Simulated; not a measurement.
**SiHCl2 (SMILES Cl[SiH]Cl) at U-wB97M-V/STO-3G**

What is the electronic atomisation energy of SiHCl2 at U-wB97M-V/STO-3G? 

The calculation is run with an electronic-structure code.

68 further runs of the same task are left out: 9 that didn't finish, 59 set aside as unsound or not needed.

**1. The molecule**

SiHCl2 has 4 atoms, charge 0, and is taken as a doublet. As SMILES, `Cl[SiH]Cl`. The shape is that of a PBE0-D4/def2-TZVP optimisation.

Bond lengths: Cl1–Si2 2.047 Å, Si2–Cl3 2.047 Å, Si2–H4 1.488 Å. Angles: Cl1–Si2–Cl3 110.2°, Cl1–Si2–H4 108.0°, Cl3–Si2–H4 108.0°.

**2. The energy at U-wB97M-V/STO-3G**

Contents of run.yaml:

```yaml
crystal:
  periodic: [false, false, false]
  atoms:
    - symbol: Cl
      position_ang: [-1.646600, 0.177800, 0.889400]
    - symbol: Si
      position_ang: [0.187600, -0.414200, 0.200000]
    - symbol: Cl
      position_ang: [0.250900, -0.281300, -1.841700]
    - symbol: H
      position_ang: [1.208200, 0.517700, 0.752400]
basis:
  gaussian:
    orbitals: STO-3G
magnetization:
  spin_polarized: true
  initial_magnetization: 1
accuracy: high
hamiltonian:
  xc: {name: wB97M-V}
```

Launch:

```bash
dft run run.yaml --threads 1 --pin off --max-ram 2610MiB --events-out events.jsonl --progress --plain --runs-dir runs
```

Standard output:

```text
Warning: RAYON_NUM_THREADS=1 ignored (pool sized by the plan → 1); use --threads N
Functional definition: wB97M-V
  name "wB97M-V"
  parameter omega = 0.3/bohr
  parameter cx = 0.15
  parameter cx01 = 1.007
  parameter cx10 = 0.259
  parameter css00 = 0.443
  parameter css04 = -1.437
  parameter css10 = -4.535
  parameter css20 = -3.390
  parameter css43 = 4.278
  parameter cos00 = 1.000
  parameter cos10 = 1.358
  parameter cos20 = 2.924
  parameter cos21 = -8.812
  parameter cos60 = -1.390
  parameter cos61 = 9.142
  parameter b = 6.0
  parameter c = 0.01
  gx(w, u) = 1 - cx + cx01*u + cx10*w
  gss(w, u) = css00 + css04*u^4 + css10*w + css20*w^2 + css43*w^4*u^3
  gos(w, u) = cos00 + cos10*w + (cos20 + cos21*u)*w^2 + (cos60 + cos61*u)*w^6
  exchange = spin_sum(e_x_unif_sr(omega)*gx(b97_w, b97_u_x)) + cx*exact_x_sr(omega) + exact_x_lr(omega)
  correlation = spin_sum(e_c_pw_mod_same_spin*gss(b97_w, b97_u_same))
      + integral(e_c_pw_mod_opposite_spin*gos(b97_w_opposite, b97_u_opposite)) + vv10(b, c)
508 factors; integrals over basis functions are off by at most 1.7e-8 eV
171 factors; integrals over basis functions are off by at most 9.1e-10 eV
mean field evaluation 1: about -32577.1353 eV, gradient 1.5e1 eV
mean field evaluation 2: about -32579.1683 eV, gradient 6.1e0 eV
mean field evaluation 4: about -32579.4723 eV, gradient 1.9e-1 eV
mean field evaluation 8: about -32579.4665 eV, gradient 8.5e-3 eV
mean field evaluation 16: about -32579.4665 eV, gradient 1.0e-6 eV
mean field -32579.46649986 eV, -1197.2733107142 hartree, gradient 4.5e-8 eV, S^2 0.750920; 0 other end points of the search recorded, 0 dependent functions left out
reference -32579.46650198 eV, -1197.2733107921 hartree; 25, 24 occupied and 3, 4 virtual orbitals, 508 factors
Total energy: -32579.46650198 eV, -1197.2733107921 hartree
```

It took 28 s on 1 thread of Arm Neoverse V2, shared host; peak memory 0.56 GiB.

**3. The Cl atom at the same level**

Contents of run.yaml:

```yaml
crystal:
  periodic: [false, false, false]
  atoms:
    - {symbol: Cl, position_ang: [0.000000, 0.000000, 0.000000]}
basis:
  gaussian: {orbitals: STO-3G}
magnetization: {spin_polarized: true, initial_magnetization: 1}
hamiltonian: {xc: {name: wB97M-V}}
accuracy: high
```

Run the same way, it converges to -455.16968 Eh (log not shown).

**4. The H atom at the same level**

Contents of in.yaml:

```yaml
crystal:
  periodic: [false, false, false]
  atoms:
    - symbol: H
      position_ang: [0.000000, 0.000000, 0.000000]
basis:
  gaussian: {orbitals: STO-3G}
total_charge: 0
magnetization: {spin_polarized: true, initial_magnetization: 1}
hamiltonian: {xc: {name: wB97M-V}}
accuracy: high
```

Run the same way, it converges to -0.45654 Eh (log not shown).

**5. The Si atom at the same level**

Contents of input.yaml:

```yaml
crystal:
  periodic: [false, false, false]
  atoms:
    - {symbol: Si, position_ang: [0.000000, 0.000000, 0.000000]}
basis:
  gaussian:
    orbitals: STO-3G
magnetization:
  spin_polarized: true
  initial_magnetization: 2
hamiltonian:
  xc: {name: wB97M-V}
accuracy: high
```

Run the same way, it converges to -285.96702 Eh (log not shown).

**6. Results**

At U-wB97M-V/STO-3G:

| quantity | value |
| --- | --- |
| molecule: total energy | -1197.27331 Eh |
| molecule: ⟨S²⟩ | 0.751 |
| Cl atom: total energy | -455.16968 Eh |
| Cl atom: ⟨S²⟩ | 0.750 |
| H atom: total energy | -0.45654 Eh |
| H atom: ⟨S²⟩ | 0.750 |
| Si atom: total energy | -285.96702 Eh |
| Si atom: ⟨S²⟩ | 2.000 |
| electronic atomisation energy | 13.888 eV |

**Reading.** Taking the molecule apart into free atoms costs 13.89 eV (320 kcal/mol), before zero-point energy and without spin-orbit coupling. In a minimal basis such a difference can be off by several eV, whatever the method.
